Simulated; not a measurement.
# NaCl: a listed cell, distorted in several ways

A set of self-consistent runs on NaCl under random distortions, further strains and shifts, swapped elements, distortions that keep the symmetry, to map its energy surface near the listed cell.

The COD cell was measured well above room temperature, so it is larger than a cold one.

Method: DFT PBE, scalar-relativistic, plane waves, PAW.

1 further run of the same task is left out (set aside as unsound or not needed).

## 1. The structure to begin with

The structure is cubic, space group Fm-3m (No. 225). The conventional cell has a = 5.663 Å, b = 5.663 Å, c = 5.663 Å, α = 90.00°, β = 90.00°, γ = 90.00°. Na (site symmetry m-3m) has 6 Cl at 2.83 Å as nearest neighbours. Around Cl (site symmetry m-3m) lie 6 Na at 2.83 Å.

As a file:

```
CELL_PARAMETERS angstrom
0.00000 2.83175 2.83175
2.83175 0.00000 2.83175
2.83175 2.83175 0.00000
ATOMIC_POSITIONS crystal
Na 0.00000 0.00000 0.00000
Cl 0.50000 0.50000 0.50000
```

The structure comes from the Crystallography Open Database.

## 2. A change within a subgroup

Against the listed cell: strain xx, yy, zz, yz, xz, xy = -3.1, -3.1, -3.1, -1.0, +1.0, +1.0 %; atoms moved by 0.03 Å root mean square, at most 0.03 Å.

input.yaml reads:

```yaml
crystal:
  lattice:
    - [0.056635, 2.7162995525, 2.7162995525]
    - [2.7729345525, 0.0, 2.7729345525]
    - [2.7729345525, 2.7729345525, 0.0]
  atoms:
    - { symbol: Na, position: [0.0091748078, -0.0030582693, -0.0030582693] }
    - { symbol: Cl, position: [0.4908251922, 0.5030582693, 0.5030582693] }
basis:
  ecutwfc: 420
kpoints:
  mp_grid: { grid: [8, 8, 8] }
hamiltonian:
  xc: pbe
scf:
  occupations: { method: gaussian, width: 0.02 }
output:
  forces: true
  stress: true
  eigenvalues: true
  populations: true
```

## 3. Substitution of an element, cell strained: Na → Cs, first probe

input.yaml reads:

```yaml
crystal:
  lattice:
    - [0.0, 3.4419365889, 3.4419365889]
    - [3.4419365889, 0.0, 3.4419365889]
    - [3.4419365889, 3.4419365889, 0.0]
  atoms:
    - { symbol: Cs, position: [0.0, 0.0, 0.0] }
    - { symbol: Cl, position: [0.5, 0.5, 0.5] }
basis:
  ecutwfc: 420
kpoints:
  mp_grid: { grid: [4, 4, 4] }
hamiltonian:
  xc: pbe
scf:
  occupations: { method: gaussian, width: 0.1 }
output:
  forces: true
  stress: true
  eigenvalues: true
```

## 4. Substitution of an element, cell strained: Na → Cs

Edit input.yaml of step 3 so:

```diff
@@ -11,3 +11,3 @@
 kpoints:
-  mp_grid: { grid: [4, 4, 4] }
+  mp_grid: { grid: [6, 6, 6] }
 hamiltonian:
@@ -15,3 +15,3 @@
 scf:
-  occupations: { method: gaussian, width: 0.1 }
+  occupations: { method: gaussian, width: 0.02 }
 output:
@@ -20 +20,2 @@
   eigenvalues: true
+  populations: true
```

## 5. A change within the space group

input.yaml reads:

```yaml
crystal:
  lattice:
    - [0.0, 2.76956477, 2.76956477]
    - [2.76956477, 0.0, 2.76956477]
    - [2.76956477, 2.76956477, 0.0]
  atoms:
    - { symbol: Na, position: [0.0, 0.0, 0.0] }
    - { symbol: Cl, position: [0.5, 0.5, 0.5] }
basis:
  ecutwfc: 420
kpoints:
  mp_grid: { grid: [8, 8, 8] }
hamiltonian:
  xc: pbe
scf:
  occupations: { method: gaussian, width: 0.02 }
output:
  forces: true
  stress: true
  eigenvalues: true
  populations: true
```

## 6. A random distortion, cell strained

input.yaml reads:

```yaml
crystal:
  lattice:
    - [2.83175e-05, 2.773925665, 2.732355575]
    - [2.78372352, -0.0079289, 2.7403127925]
    - [2.7655153675, 2.76367473, 0.0102792525]
  atoms:
    - { symbol: Na, position: [0.0091780701, 0.0102233601, -0.0157005385] }
    - { symbol: Cl, position: [0.4908219299, 0.4897766399, 0.5157005385] }
basis:
  ecutwfc: 420
kpoints:
  mp_grid: { grid: [8, 8, 8] }
hamiltonian:
  xc: pbe
scf:
  occupations: { method: gaussian, width: 0.02 }
output:
  forces: true
  stress: true
  eigenvalues: true
  populations: true
```

## 7. One element swapped, cell strained: Cl → F, first probe

input.yaml reads:

```yaml
crystal:
  lattice:
    - [0.0, 2.5336275865, 2.5336275865]
    - [2.5336275865, 0.0, 2.5336275865]
    - [2.5336275865, 2.5336275865, 0.0]
  atoms:
    - { symbol: Na, position: [0.0, 0.0, 0.0] }
    - { symbol: F, position: [0.5, 0.5, 0.5] }
basis:
  ecutwfc: 420
kpoints:
  mp_grid: { grid: [6, 6, 6] }
hamiltonian:
  xc: pbe
scf:
  occupations: { method: gaussian, width: 0.1 }
output:
  forces: true
  stress: true
  eigenvalues: true
```

## 8. One element swapped, cell strained: Cl → F

Edit input.yaml of step 7 so:

```diff
@@ -11,3 +11,3 @@
 kpoints:
-  mp_grid: { grid: [6, 6, 6] }
+  mp_grid: { grid: [8, 8, 8] }
 hamiltonian:
@@ -15,3 +15,3 @@
 scf:
-  occupations: { method: gaussian, width: 0.1 }
+  occupations: { method: gaussian, width: 0.02 }
 output:
```

## 9. Substitution of an element, cell strained: Na → Rb, first probe

input.yaml reads:

```yaml
crystal:
  lattice:
    - [0.0, 3.2215803701, 3.2215803701]
    - [3.2215803701, 0.0, 3.2215803701]
    - [3.2215803701, 3.2215803701, 0.0]
  atoms:
    - { symbol: Rb, position: [0.0, 0.0, 0.0] }
    - { symbol: Cl, position: [0.5, 0.5, 0.5] }
basis:
  ecutwfc: 420
kpoints:
  mp_grid: { grid: [6, 6, 6] }
hamiltonian:
  xc: pbe
scf:
  occupations: { method: gaussian, width: 0.1 }
output:
  forces: true
  stress: true
  eigenvalues: true
```

## 10. One element swapped, cell strained: Na → Rb

Edit input.yaml of step 9 so:

```diff
@@ -15,3 +15,3 @@
 scf:
-  occupations: { method: gaussian, width: 0.1 }
+  occupations: { method: gaussian, width: 0.02 }
 output:
@@ -20 +20,2 @@
   eigenvalues: true
+  populations: true
```

Before running it: what results should come out? Wanted: for each run, case; energy; pressure; largest force.

As calculated:

```
step                                                case  energy (meV/atom)  pressure (GPa)  largest force (eV/Å)  gap on the mesh (eV)
   2                          a change within a subgroup               +0.0             3.4                  0.11                  5.35
   4  substitution of an element, cell strained: Na → Cs                n/a             1.3                  0.00                  5.05
   5                     a change within the space group              -13.0             2.4                  0.00                  5.32
   6                  a random distortion, cell strained               -1.3             3.0                  0.25                  5.35
   8          one element swapped, cell strained: Cl → F                n/a            -6.1                  0.00                  5.08
  10         one element swapped, cell strained: Na → Rb                n/a             2.2                  0.00                  5.21
```

Energies are counted from step 2, with the smearing taken to zero. Other atoms or functionals have another zero of energy (n/a). 

In words: Among the distorted cells of the listed formula and level the largest force, 0.25 eV/Å, comes in step 6, shared by 2 atoms. Among the distorted cells of the listed formula and level the gap runs from 5.32 eV to 5.35 eV.

These are semilocal Kohn-Sham gaps, which aren't the measured quantity. Such gaps usually fall short of the measured ones.

Timing: 9 timed runs behind this (PBE single point; inputs of 2 atoms) took 0.37 to 6.4 s of wall time each (median 0.67 s), on one thread (processor not recorded). The program was a development build.
